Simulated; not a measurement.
# TbN: the cost of one run

Method: DFT PBE, scalar-relativistic, plane waves, PAW; 4f electrons in the core of a trivalent norm-conserving potential.

### 1 The structure to begin with

It takes space group Pm-3m (No. 221, cubic). The conventional cell has a = 3.371 Å, b = 3.371 Å, c = 3.371 Å, α = 90.00°, β = 90.00°, γ = 90.00°. Tb (site symmetry m-3m) has 8 N at 2.92 Å in its first shell of neighbours. Around N (site symmetry m-3m) lie 8 Tb at 2.92 Å.

Structure file:

```cif
data_structure
_symmetry_space_group_name_H-M 'P 1'
_symmetry_Int_Tables_number 1
_cell_length_a 3.3706
_cell_length_b 3.3706
_cell_length_c 3.3706
_cell_angle_alpha 90.000
_cell_angle_beta 90.000
_cell_angle_gamma 90.000
_cell_volume 38.29
loop_
_atom_site_label
_atom_site_type_symbol
_atom_site_fract_x
_atom_site_fract_y
_atom_site_fract_z
_atom_site_occupancy
Tb1 Tb 0.50000 0.50000 0.50000 1
N1 N 0.00000 0.00000 0.00000 1
```

A structure generator made this guess: species swapped into a database cell of YbAu (Pm-3m, No. 221), with Tb on the Yb sites and N on the Au sites. Its size is a rough estimate.

### 2 Probe: one point on a coarse mesh

input.yaml

```yaml
crystal:
  lattice:
    - [3.37058643, 0.0, 0.0]
    - [0.0, 3.37058643, 0.0]
    - [0.0, 0.0, 3.37058643]
  atoms:
    - { symbol: Tb, position: [0.5, 0.5, 0.5] }
    - { symbol: "N", position: [0.0, 0.0, 0.0] }
basis:
  ecutwfc: 690
kpoints:
  mp_grid: { grid: [6, 6, 6] }
hamiltonian:
  xc: pbe
  pseudopotentials:
    kind: paw
    paw: { Tb: "pseudopotentials/pbe/nc/lanthanide_3plus/Tb.nc.paw" }
scf:
  occupations: { method: gaussian, width: 0.1 }
  lower_state_search: "off"
output:
  forces: true
  stress: true
  eigenvalues: true
```

On the command line:

```
dft run input.yaml --threads 1 --pin off --max-ram 2560MiB --backend cpu --events-out ev --progress --plain --runs-dir out
```

**Question.** How long does this run take on 1 thread of Arm Neoverse V2, shared host, and how much memory does it need?

About 1.3 s, with a peak of 0.27 GiB.
